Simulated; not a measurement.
# CH₆O₂SiSn, SMILES O=C[SiH2][SnH2][OH]: a comparison of dispersion corrections

Computed with an electronic-structure code through its Python package.

Run as a notebook:

In [1]:
```python
import dft
```

In [2]:
```python
SETTINGS = {
    "basis_set": "def2-SVP",
}
```

In [3]:
```python
geometry_ang = [
    ("O", [-1.4775, -1.3417, 1.3772]),
    ("C", [-0.5461, -0.7124, 1.7827]),
    ("Si", [0.8763, -0.4421, 0.6678]),
    ("Sn", [0.273, 0.9169, -1.3195]),
    ("O", [-1.2464, -0.0592, -2.2879]),
    ("H", [-0.5225, -0.3276, 2.8026]),
    ("H", [1.4566, -1.7418, 0.2386]),
    ("H", [1.9954, 0.298, 1.4093]),
    ("H", [1.568, 1.1434, -2.3474]),
    ("H", [-0.3874, 2.4669, -0.7573]),
    ("H", [-1.9242, -0.2573, -1.5455]),
]
ch6o2sisn = dft.Crystal.molecule()
for symbol, xyz in geometry_ang:
    ch6o2sisn = ch6o2sisn.atom(symbol, xyz)

setup = (
    ch6o2sisn.calculation()
    .basis(gaussian=SETTINGS["basis_set"])
    .scf(lower_state_search="light")
)
for name in ["b3lyp", "pbe"]:
    for correction in ("d3bj", "d4"):
        summary = setup.functional(name, dispersion=correction).run(threads=1, pin="off").report
        print(f"{name:8s} {correction:5s} total {summary['free_energy_ev']:.5f} eV, of which dispersion {1000 * summary['dispersion']['energy']['ev']:.2f} meV")
```
```text
b3lyp    d3bj  total -18932.99523 eV, of which dispersion -476.00 meV
b3lyp    d4    total -18932.93654 eV, of which dispersion -417.31 meV
pbe      d3bj  total -18920.27889 eV, of which dispersion -253.61 meV
pbe      d4    total -18920.28313 eV, of which dispersion -257.85 meV
```

These settings explore the input space; basis and method may be short of convergence. The geometry is a force-field or estimated start, not a minimum of this method, and the basis set is short of its limit. D4 holds the three-body term, and d3bj doesn't. def2 sets replace the cores of elements past krypton by effective core potentials. b3lyp holds the VWN-RPA fit, as in Gaussian; the form of ORCA and Turbomole is b3lyp5. Finished in 17 s on 1 thread of Arm Neoverse V2 (shared host), peak memory 0.32 GiB.

(Lines on the test bed's own set-up are left out of the output.)
